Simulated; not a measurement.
# AcC (CsCl type): a single-point run

Wanted: a converged single-point run for AcC (CsCl type), and a check of what comes out. The structure is shown as the input types it.

Computed with an electronic-structure code (DFT r2SCAN, scalar-relativistic, plane waves, PAW, unless a step's input says otherwise).

## 1. The system as given

It takes space group Pm-3m (No. 221, cubic). Conventional cell: a = 3.423 Å, b = 3.423 Å, c = 3.423 Å, α = 90.00°, β = 90.00°, γ = 90.00°. Around Ac (site symmetry m-3m) lie 8 C at 2.96 Å. C (site symmetry m-3m) is surrounded by 8 Ac at 2.96 Å.

Structure file:

```xyz
2
Lattice="3.4233 0.0000 0.0000 0.0000 3.4233 0.0000 0.0000 0.0000 3.4233" Properties=species:S:1:pos:R:3 pbc="T T T"
Ac    0.0000    0.0000    0.0000
C     1.7117    1.7117    1.7117
```

## 2. The run

The input, input.yaml:

```yaml
crystal:
  lattice:
    - [3.4233240692, 0.0, 0.0]
    - [0.0, 3.4233240692, 0.0]
    - [0.0, 0.0, 3.4233240692]
  atoms:
    - { symbol: Ac, position: [0.0, 0.0, 0.0] }
    - { symbol: C, position: [0.5, 0.5, 0.5] }
basis:
  ecutwfc: 600
  ecutrho_ratio: 5
kpoints:
  mp_grid: { grid: [1, 1, 1] }
hamiltonian:
  xc: r2scan
scf:
  occupations: { method: gaussian, width: 0.05 }
  max_iter: 75
output:
  forces: true
  stress: true
```

Started as:

```
> dft run input.yaml --threads 2 --pin off --max-ram 3072MiB --backend cpu --events-out ev --progress --plain --runs-dir out
```

What happens when this is run?

The run converged and reported no error. It gives a pressure of 59 GPa, which is large; a structure far from rest gives such values too, whatever the setting.

The suspect setting: kpoints.mp_grid.grid is [1, 1, 1]. One k-point can't sample the Brillouin zone of so small a cell.

Run again and compare: set kpoints.mp_grid.grid to [10, 10, 10].

Of two timed runs behind this (inputs of 2 atoms), the shorter took 2.5 s of wall time and the longer 6.2 s, on 2 threads (processor not recorded). For example: r2SCAN single point, 6.2 s. The program was a development build.
